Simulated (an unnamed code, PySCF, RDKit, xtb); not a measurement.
# Which structure has the formula CHBrO?

Given the formula CHBrO and nothing else, which arrangement of the atoms is the most stable in the gas at 298.15 K, and what are its properties?

Plan: many cheap relaxations first (GFN2-xTB), then density-functional screening, relaxation at PBE0-D3(BJ)/def2-SVP, vibrations and a final energy. The numbers are computed, not measured.

4 further runs of the same task are left out: 4 set aside as unsound or not needed.

## Step 1: Possible bonding patterns

All bonding patterns within simple valence rules are listed by program: one Lewis structure each, at most two rings and one unusual centre or charged pair. O–O, O–halogen and N–halogen bonds and N–N–N chains are not drawn. That gives 3 candidates.

```tsv
label	SMILES	spin
c341	O=CBr	singlet
c610	O[C]Br	triplet
c944	O[C]Br	singlet
```

Candidates are built by distance geometry, with a force field where one applies, in up to four conformers (letters a to d). 7 starts with atoms placed at random are added, to find patterns that the rules miss.

## Step 2: First filter: tight binding

All 10 starts are relaxed the same way. One of them, c145 (atoms placed at random), in full:

The input, start.xyz:

```xyz
4
c145
C     -1.219940    -0.279640     1.288400
Br    -0.067120     0.960500    -0.375890
O      0.487200    -0.303550     0.607220
H     -0.325400    -0.678080     0.408100
```

Started as:

```
$ xtb start.xyz --gfn 2 --opt
```

Output (excerpt; [...] marks lines left out):

```text
* xtb version 6.7.1
[...]
          :  # basis functions                  19          :
[...]
          :  # electrons                        18          :
[...]
          :  Hamiltonian                  GFN2-xTB          :
[...]
          :  net charge                          0          :
          :  unpaired electrons                  0          :
[...]
   *** convergence criteria satisfied after 19 iterations ***
[...]
   *** GEOMETRY OPTIMIZATION CONVERGED AFTER 21 ITERATIONS ***
[...]
   *** convergence criteria satisfied after 3 iterations ***
[...]
         ::                     SUMMARY                     ::
         :::::::::::::::::::::::::::::::::::::::::::::::::::::
         :: total energy             -10.699379103891 Eh    ::
         :: gradient norm              0.000450954852 Eh/a0 ::
         :: HOMO-LUMO gap              2.271712629619 eV    ::
         ::.................................................::
         :: SCC energy               -10.739282459380 Eh    ::
         :: -> isotropic ES            0.011821705895 Eh    ::
         :: -> anisotropic ES          0.001328585978 Eh    ::
         :: -> anisotropic XC         -0.001046875058 Eh    ::
         :: -> dispersion             -0.001512989849 Eh    ::
         :: repulsion energy           0.039903355489 Eh    ::
         :: add. restraining           0.000000000000 Eh    ::
         :: total charge               0.000000000000 e     ::
         :::::::::::::::::::::::::::::::::::::::::::::::::::::
[...]
         9        2.0000           -0.3968234             -10.7981 (HOMO)
        10                         -0.3133395              -8.5264 (LUMO)
[...]
     #   Z          covCN         q      C6AA      α(0)
     1   6 C        1.774     0.027    30.546     8.935
     2  35 Br       1.039    -0.099   187.734    22.092
     3   8 O        1.779    -0.253    18.175     5.757
     4   1 H        0.804     0.325     0.651     1.267
[...]
     #   Z sym  total        # sym  WBO       # sym  WBO       # sym  WBO
 ---------------------------------------------------------------------------
     1   6 C    2.780 --     3 O    1.441     2 Br   1.339
     2  35 Br   1.466 --     1 C    1.339
     3   8 O    2.403 --     1 C    1.441     4 H    0.865
     4   1 H    0.895 --     3 O    0.865
 ---------------------------------------------------------------------------
[...]
molecular dipole:
                 x           y           z       tot (Debye)
 q only:       -0.061      -0.892       0.493
   full:        0.302      -1.372       0.545       3.831
molecular quadrupole (traceless):
[...]
          | TOTAL ENERGY              -10.699379103891 Eh   |
          | GRADIENT NORM               0.000450954852 Eh/α |
          | HOMO-LUMO GAP               2.271712629619 eV   |
           -------------------------------------------------
[...]
```

## Step 3: Distinct minima at GFN2-xTB

10 of the 10 relaxations converged; 5 ended on a minimum already found. 5 distinct structures remain:

```tsv
label	start	SMILES after	spin	energy (kcal/mol)	note
c341a	drawn and random	O=CBr	singlet	0.0	
c375	random	Br.[C-]#[O+]	singlet	34.3	fell apart
c520	random and drawn	[OH][C][Br] ‡	singlet	38.9	
c145	random	O[C]Br	singlet	44.7	
c610a	drawn	O[C]Br	triplet	90.7
```

‡ marks the bonded skeleton alone, with all bonds drawn single: no Lewis structure was assigned that passes a check against the bond lengths.

GFN2-xTB has no spin polarisation, so it can't rank spin states and is rough for open shells.

## Step 4: Second filter: single points

A choice of the minima (the low ones first, few conformers of a pattern, up to a cap) and the lowest that fell apart get a single point at r2SCAN-D4/def2-SVP on the tight-binding geometry, and one at HF/STO-3G for comparison. The lowest singlets are also tried as triplets at the same geometry (label ending in t). The first, c341a:

The input, input.yaml:

```yaml
crystal:
  periodic: [false, false, false]
  atoms:
    - {symbol: C, position_ang: [-1.728020, -0.702823, -1.364413]}
    - {symbol: Br, position_ang: [-2.052883, 1.196467, -1.443325]}
    - {symbol: O, position_ang: [-0.723246, -1.188230, -1.733413]}
    - {symbol: H, position_ang: [-2.597955, -1.212355, -0.939197]}
basis:
  gaussian: {orbitals: def2-SVP}
scf: {lower_state_search: "off"}
hamiltonian: {xc: {name: r2SCAN}, dispersion: d4}
```

Started as:

```
$ dft run input.yaml --threads 1 --pin off --max-ram 2610MiB --events-out events.jsonl --progress --plain --runs-dir runs
```

Output (excerpt; [...] marks lines left out):

```text
Warning: RAYON_NUM_THREADS=1 ignored (pool sized by the plan → 1); use --threads N
Functional definition: r2SCAN
  name "r2SCAN"
[...]
704 factors; their error is unknown
[...]
mean field -73133.62086790 eV, -2687.6109951467 hartree, gradient 4.7e-6 eV, S^2 0.000000; 0 other end points of the search recorded, 0 dependent functions left out
reference -73133.62087297 eV, -2687.6109953332 hartree; 25, 25 occupied and 40, 40 virtual orbitals, 704 factors
Total energy: -73133.63423986 eV, -2687.6114865570 hartree
Checks for a lower state left out: stability, starts, cluster_reference, orbital_swaps, neighbouring_geometries, increment
```

Run time: 2.1 s. Hardware: 1 thread of Intel Xeon at 2.50GHz (Skylake/Cascade Lake), shared host.

Relative energies in kcal/mol, each column from its lowest structure that stays in one piece:

```tsv
label	SMILES	spin	GFN2-xTB	HF/STO-3G	r2SCAN-D4/def2-SVP
c341a	O=CBr	singlet	0.0	0.0	0.0
c375	Br.[C-]#[O+]	singlet	34.3	4.4	8.5
c145	O[C]Br	singlet	44.7	40.1	52.0
c520	[OH][C][Br] ‡	singlet	38.9	45.8	53.3
c610a	O[C]Br	triplet	90.7	47.6	77.9
c341at	O=CBr	triplet	–	–	97.4
```

‡ marks the bonded skeleton alone, with all bonds drawn single: no Lewis structure was assigned that passes a check against the bond lengths.

## Step 5: Relaxing the best candidates

3 candidates are relaxed at PBE0-D3(BJ)/def2-SVP (chosen among the lowest in one piece). The first, c341a:

Edit input.yaml of step 4 so:

```diff
@@ -8,4 +8,10 @@
 basis:
-  gaussian: {orbitals: def2-SVP}
-scf: {lower_state_search: "off"}
-hamiltonian: {xc: {name: r2SCAN}, dispersion: d4}
+  gaussian:
+    orbitals: def2-SVP
+hamiltonian:
+  xc: pbe0
+  dispersion: d3bj
+scf:
+  lower_state_search: "off"
+relax:
+  f_tol: 0.003
```

Started as:

```
$ dft run input.yaml --threads 1 --pin off --max-ram 2610MiB --events-out events.jsonl --progress --plain --runs-dir runs
```

Output (excerpt; [...] marks lines left out):

```text
Warning: RAYON_NUM_THREADS=1 ignored (pool sized by the plan → 1); use --threads N
[...]
Functional definition: PBE0
  name "PBE0"
[...]
686 factors; integrals over basis functions are off by at most 3.1e-4 eV
[...]
mean field -73123.91210742 eV, -2687.2542047799 hartree, gradient 3.0e-6 eV, S^2 0.000000; 0 other end points of the search recorded, 0 dependent functions left out
[...]
reference -73123.91212337 eV, -2687.2542053661 hartree; 25, 25 occupied and 40, 40 virtual orbitals, 686 factors
relax step   1: F+E_penalty+E_count = -73123.96564125 eV  Δ(F+E_penalty+E_count) = +0.000e0 eV  max|allowed force component| = 3.861e-1 eV/Å  Δτ_max = 0.0000 Å  (14 SCF iters, accepted)
[...]
relax step   4: F+E_penalty+E_count = -73123.97291477 eV  Δ(F+E_penalty+E_count) = -8.009e-5 eV  max|allowed force component| = 1.568e-2 eV/Å  Δτ_max = 0.0025 Å  (15 SCF iters, accepted)
[...]
relax step   5: F+E_penalty+E_count = -73123.97292107 eV  Δ(F+E_penalty+E_count) = -6.301e-6 eV  max|allowed force component| = 2.560e-3 eV/Å  Δτ_max = 0.0005 Å  (14 SCF iters, accepted)
Total energy: -73123.97293700 eV, -2687.2564402257 hartree
Atom 0 at    -1.719537    -0.698582    -1.368428 Å, force    -0.001334    -0.000465     0.000689 eV/Å
Atom 1 at    -2.060686     1.207072    -1.441729 Å, force    -0.000842     0.001214     0.000202 eV/Å
Atom 2 at    -0.719964    -1.200916    -1.733126 Å, force    -0.000384    -0.001584     0.000313 eV/Å
Atom 3 at    -2.601917    -1.214515    -0.937065 Å, force     0.002560     0.000834    -0.001204 eV/Å
Dipole moment:    -0.318649    -0.108225     0.146866 e Å
Checks for a lower state left out: stability, starts, cluster_reference, orbital_swaps, neighbouring_geometries, increment
```

It took 17 s on 1 thread of Intel Xeon at 2.50GHz (Skylake/Cascade Lake), shared host.

Energy change by step (eV): 0.0000, -0.0067, -0.0072, -0.0073, -0.0073.

After the run. Bond lengths: C1–Br2 1.937 Å, C1–O3 1.177 Å, C1–H4 1.109 Å. Angles: Br2–C1–O3 123.9°, Br2–C1–H4 109.4°, O3–C1–H4 126.7°.

## Step 6: The relaxed candidates

```tsv
label	spin	r2SCAN-D4/def2-SVP (kcal/mol)	PBE0-D3(BJ)/def2-SVP, relaxed (kcal/mol)	time
c341a	singlet	0.0	0.0	17 s
c145	singlet	52.0	50.7	28 s
c520	singlet	53.3	50.8	32 s
```

c341a: Bond lengths: C1–Br2 1.937 Å, C1–O3 1.177 Å, C1–H4 1.109 Å. Angles: Br2–C1–O3 123.9°, Br2–C1–H4 109.4°, O3–C1–H4 126.7°.

c145: Bond lengths: C1–Br2 1.923 Å, C1–O3 1.291 Å, O3–H4 0.972 Å. Angles: Br2–C1–O3 106.7°, C1–O3–H4 106.7°.

c520: Bond lengths: C1–Br2 1.971 Å, C1–O3 1.277 Å, O3–H4 0.982 Å. Angles: Br2–C1–O3 108.7°, C1–O3–H4 115.6°.

## Step 7: Vibrations and thermal terms

The lowest few in one piece go on as finalists. Harmonic vibrations at PBE0-D3(BJ)/def2-SVP test each finalist and give the zero-point energy and the thermal terms. The first, c341a:

The input, input.yaml:

```yaml
basis:
  gaussian:
    orbitals: def2-SVP
crystal:
  periodic: [false, false, false]
  atoms:
    - {symbol: C, position_ang: [-1.719537, -0.698582, -1.368428]}
    - {symbol: Br, position_ang: [-2.060686, 1.207072, -1.441729]}
    - {symbol: O, position_ang: [-0.719964, -1.200916, -1.733126]}
    - {symbol: H, position_ang: [-2.601917, -1.214515, -0.937065]}
magnetization:
  spin_polarized: false
hamiltonian:
  xc: pbe0
  dispersion: d3bj
scf:
  lower_state_search: "off"
phonons: {}
```

Started as:

```
$ dft run input.yaml --threads 1 --pin off --max-ram 2610MiB --events-out events.jsonl --progress --plain --runs-dir runs
```

Output (excerpt; [...] marks lines left out):

```text
Warning: RAYON_NUM_THREADS=1 ignored (pool sized by the plan → 1); use --threads N
Functional definition: PBE0
  name "PBE0"
[...]
687 factors; integrals over basis functions are off by at most 3.3e-4 eV
[...]
mean field -73123.91946492 eV, -2687.2544751630 hartree, gradient 3.1e-6 eV, S^2 0.000000; 0 other end points of the search recorded, 0 dependent functions left out
[...]
reference -73123.91948085 eV, -2687.2544757484 hartree; 25, 25 occupied and 40, 40 virtual orbitals, 687 factors
[...]
687 factors; integrals over basis functions are off by at most 3.3e-4 eV
mean field -73123.91917052 eV, -2687.2544643440 hartree, gradient 1.9e-6 eV, S^2 0.000000; 0 other end points of the search recorded, 0 dependent functions left out
[...]
reference -73123.91918644 eV, -2687.2544649290 hartree; 25, 25 occupied and 40, 40 virtual orbitals, 687 factors
[...]
687 factors; integrals over basis functions are off by at most 3.3e-4 eV
[...]
687 factors; integrals over basis functions are off by at most 3.3e-4 eV
[...]
mean field -73123.91944692 eV, -2687.2544745014 hartree, gradient 1.4e-6 eV, S^2 0.000000; 0 other end points of the search recorded, 0 dependent functions left out
[...]
reference -73123.91946285 eV, -2687.2544750868 hartree; 25, 25 occupied and 40, 40 virtual orbitals, 687 factors
Total energy: -73123.97293718 eV, -2687.2564402325 hartree
Atom 0 at    -1.719537    -0.698582    -1.368428 Å, force    -0.001298    -0.000473     0.000682 eV/Å
Atom 1 at    -2.060686     1.207072    -1.441729 Å, force    -0.000843     0.001222     0.000200 eV/Å
Atom 2 at    -0.719964    -1.200916    -1.733126 Å, force    -0.000401    -0.001574     0.000316 eV/Å
Atom 3 at    -2.601917    -1.214515    -0.937065 Å, force     0.002542     0.000824    -0.001198 eV/Å
Dipole moment:    -0.318650    -0.108224     0.146867 e Å
Vibrations: 374.77 667.93 922.77 1309.71 1925.60 3063.41 cm⁻¹, zero-point energy 0.512315 eV
Checks for a lower state left out: stability, starts, cluster_reference, orbital_swaps, neighbouring_geometries, increment
```

Run time: 84 s. Hardware: 1 thread of Intel Xeon at 2.50GHz (Skylake/Cascade Lake), shared host.

## Step 8: Thermal terms of the finalists

At 298.15 K and 1 atm, ideal gas, rigid rotor and harmonic oscillator:

```tsv
label	SMILES	spin	point group	lowest mode (cm⁻¹)	zero-point (kcal/mol)	G − E (kcal/mol)
c341a	O=CBr	singlet	Cs	375	11.8	-4.8
c145	O[C]Br	singlet	Cs	375	11.7	-4.9
c520	O[C]Br	singlet	Cs	363	11.3	-5.4
```

## Step 9: Energies at the top level

Single points at CCSD(T)/def2-TZVPP on the refined geometries decide the order.

c341a, CCSD(T)/def2-TZVPP:

The input, input.yaml:

```yaml
crystal:
  periodic: [false, false, false]
  atoms:
    - symbol: C
      position_ang: [-1.719537, -0.698582, -1.368428]
    - symbol: Br
      position_ang: [-2.060686, 1.207072, -1.441729]
    - symbol: O
      position_ang: [-0.719964, -1.200916, -1.733126]
    - symbol: H
      position_ang: [-2.601917, -1.214515, -0.937065]
basis:
  gaussian:
    orbitals: def2-TZVPP
total_charge: 0
correlation:
  method: ccsd_t
  frozen_orbitals: {H: 0, O: 1, C: 1, Br: 9}
```

Started as:

```
$ dft run input.yaml --threads 1 --pin off --max-ram 2610MiB --events-out events.jsonl --progress --plain --runs-dir runs
```

Output (excerpt; [...] marks lines left out):

```text
Warning: RAYON_NUM_THREADS=1 ignored (pool sized by the plan → 1); use --threads N
Functional definition: HF
  name "HF"
[...]
808 factors; integrals over basis functions are off by at most 9.1e-4 eV
[...]
mean field -73083.34566787 eV, -2685.7634156233 hartree, gradient 2.0e-6 eV, S^2 0.000000; 0 other end points of the search recorded, 0 dependent functions left out
11 core orbitals not correlated: weight in the atoms' cores, before any rotation towards them, 1.000 or more for the frozen orbitals, at most 0.000 for the correlated occupied ones
reference -73083.34566787 eV, -2685.7634156233 hartree; 14, 14 occupied and 99, 99 virtual orbitals, 808 factors
second order -18.07871037 eV of doubles, -0.00000000 eV of singles
cycle   1  -17.65674239 eV  change    4.2e-1 eV  update   1.1e-1
[...]
cycle  10  -18.24194798 eV  change    1.5e-5 eV  update   2.2e-5
perturbative correction -0.78005644 eV, -0.0286665454 hartree
Total energy: -73102.36767229 eV, -2686.4624613920 hartree
```

Run time: 46 s. Hardware: 1 thread of Intel Xeon at 2.50GHz (Skylake/Cascade Lake), shared host; peak memory 0.62 GiB.

## Step 10: c145 at CCSD(T)/def2-TZVPP

The input, input.yaml:

```yaml
crystal:
  periodic: [false, false, false]
  atoms:
    - {symbol: C, position_ang: [-0.832586, 0.138761, 0.669009]}
    - {symbol: Br, position_ang: [-0.399084, 1.698441, -0.369313]}
    - {symbol: O, position_ang: [0.163388, -0.674973, 0.551503]}
    - {symbol: H, position_ang: [-0.056977, -1.462999, 1.076632]}
basis:
  gaussian: {orbitals: def2-TZVPP}
correlation: {method: ccsd_t, frozen_orbitals: {H: 0, O: 1, C: 1, Br: 9}}
```

Started as:

```
$ dft run input.yaml --threads 1 --pin off --max-ram 2610MiB --events-out events.jsonl --progress --plain --runs-dir runs
```

Output (excerpt; [...] marks lines left out):

```text
Warning: RAYON_NUM_THREADS=1 ignored (pool sized by the plan → 1); use --threads N
Functional definition: HF
  name "HF"
[...]
811 factors; integrals over basis functions are off by at most 7.1e-4 eV
[...]
mean field -73081.45076394 eV, -2685.6937791882 hartree, gradient 2.9e-6 eV, S^2 0.000000; 0 other end points of the search recorded, 0 dependent functions left out; unrestricted orbitals would lower it
11 core orbitals not correlated: weight in the atoms' cores, before any rotation towards them, 1.000 or more for the frozen orbitals, at most 0.000 for the correlated occupied ones
reference -73081.45076394 eV, -2685.6937791882 hartree; 14, 14 occupied and 99, 99 virtual orbitals, 811 factors
second order -17.74557629 eV of doubles, -0.00000000 eV of singles
cycle   1  -17.56408492 eV  change    1.8e-1 eV  update   1.0e-1
[...]
cycle  11  -18.12939470 eV  change   -1.4e-5 eV  update   1.2e-5
perturbative correction -0.76014438 eV, -0.0279347908 hartree
Total energy: -73100.34030302 eV, -2686.3879569458 hartree
```

Run time: 46 s. Hardware: 1 thread of Intel Xeon at 2.50GHz (Skylake/Cascade Lake), shared host; peak memory 0.62 GiB.

For c145, c520 the log finds that unrestricted Hartree-Fock orbitals lie lower, a sign to watch the closed-shell reference there.

## Step 11: Putting it together

Energies in kcal/mol from c341a; G adds the thermal terms to the CCSD(T)/def2-TZVPP energy. The columns left of the relaxed level are at the tight-binding geometries.

```tsv
label	SMILES	spin	GFN2-xTB	HF/STO-3G	r2SCAN-D4/def2-SVP	PBE0-D3(BJ)/def2-SVP	HF/def2-TZVPP	MP2/def2-TZVPP	CCSD(T)/def2-TZVPP	G	share at equilibrium	T1
c341a	O=CBr	singlet	0.0	0.0	0.0	0.0	0.0	0.0	0.0	0.0	100.0 %	0.013
c520	O[C]Br	singlet	38.9	45.8	53.3	50.8	44.4	51.4	46.5	45.9	< 0.1 %	0.015
c145	O[C]Br	singlet	44.7	40.1	52.0	50.7	43.7	51.4	46.8	46.6	< 0.1 %	0.015
```

Lowest found: c341a, `O=CBr`, a singlet of point group Cs. Bond lengths: C1–Br2 1.937 Å, C1–O3 1.177 Å, C1–H4 1.109 Å. Angles: Br2–C1–O3 123.9°, Br2–C1–H4 109.4°, O3–C1–H4 126.7°.

```xyz
4

C    -1.7195   -0.6986   -1.3684
Br   -2.0607    1.2071   -1.4417
O    -0.7200   -1.2009   -1.7331
H    -2.6019   -1.2145   -0.9371
```

## Step 12: Density, orbitals and dipole (PBE0/def2-TZVPD)

The input, input.yaml:

```yaml
crystal:
  periodic: [false, false, false]
  atoms:
    - {symbol: C, position_ang: [-1.719537, -0.698582, -1.368428]}
    - {symbol: Br, position_ang: [-2.060686, 1.207072, -1.441729]}
    - {symbol: O, position_ang: [-0.719964, -1.200916, -1.733126]}
    - {symbol: H, position_ang: [-2.601917, -1.214515, -0.937065]}
basis:
  gaussian:
    orbitals: def2-TZVPD
hamiltonian:
  xc: {name: PBE0}
output:
  forces: true
  orbitals: {seedname: orbitals}
```

Started as:

```
$ dft run input.yaml --threads 1 --pin off --max-ram 2610MiB --events-out events.jsonl --progress --plain --runs-dir runs
```

Output (excerpt; [...] marks lines left out):

```text
Warning: RAYON_NUM_THREADS=1 ignored (pool sized by the plan → 1); use --threads N
Functional definition: PBE0
  name "PBE0"
[...]
881 factors; their error is unknown
[...]
mean field -73136.10139490 eV, -2687.7021528325 hartree, gradient 3.3e-5 eV, S^2 0.000000; 0 other end points of the search recorded, 0 dependent functions left out
[...]
reference -73136.10143063 eV, -2687.7021541456 hartree; 25, 25 occupied and 118, 118 virtual orbitals, 881 factors
Total energy: -73136.10143063 eV, -2687.7021541456 hartree
Atom 0 at    -1.719537    -0.698582    -1.368428 Å, force    -0.091849    -0.260274     0.068540 eV/Å
Atom 1 at    -2.060686     1.207072    -1.441729 Å, force     0.018810    -0.018830    -0.005810 eV/Å
Atom 2 at    -0.719964    -1.200916    -1.733126 Å, force    -0.219094     0.124889     0.078219 eV/Å
Atom 3 at    -2.601917    -1.214515    -0.937065 Å, force     0.292132     0.154215    -0.140949 eV/Å
Dipole moment:    -0.323478    -0.094958     0.147392 e Å
```

Run time: 9.9 s. Hardware: 1 thread of Intel Xeon at 2.50GHz (Skylake/Cascade Lake), shared host.

(Continued in part 2 of 2.)
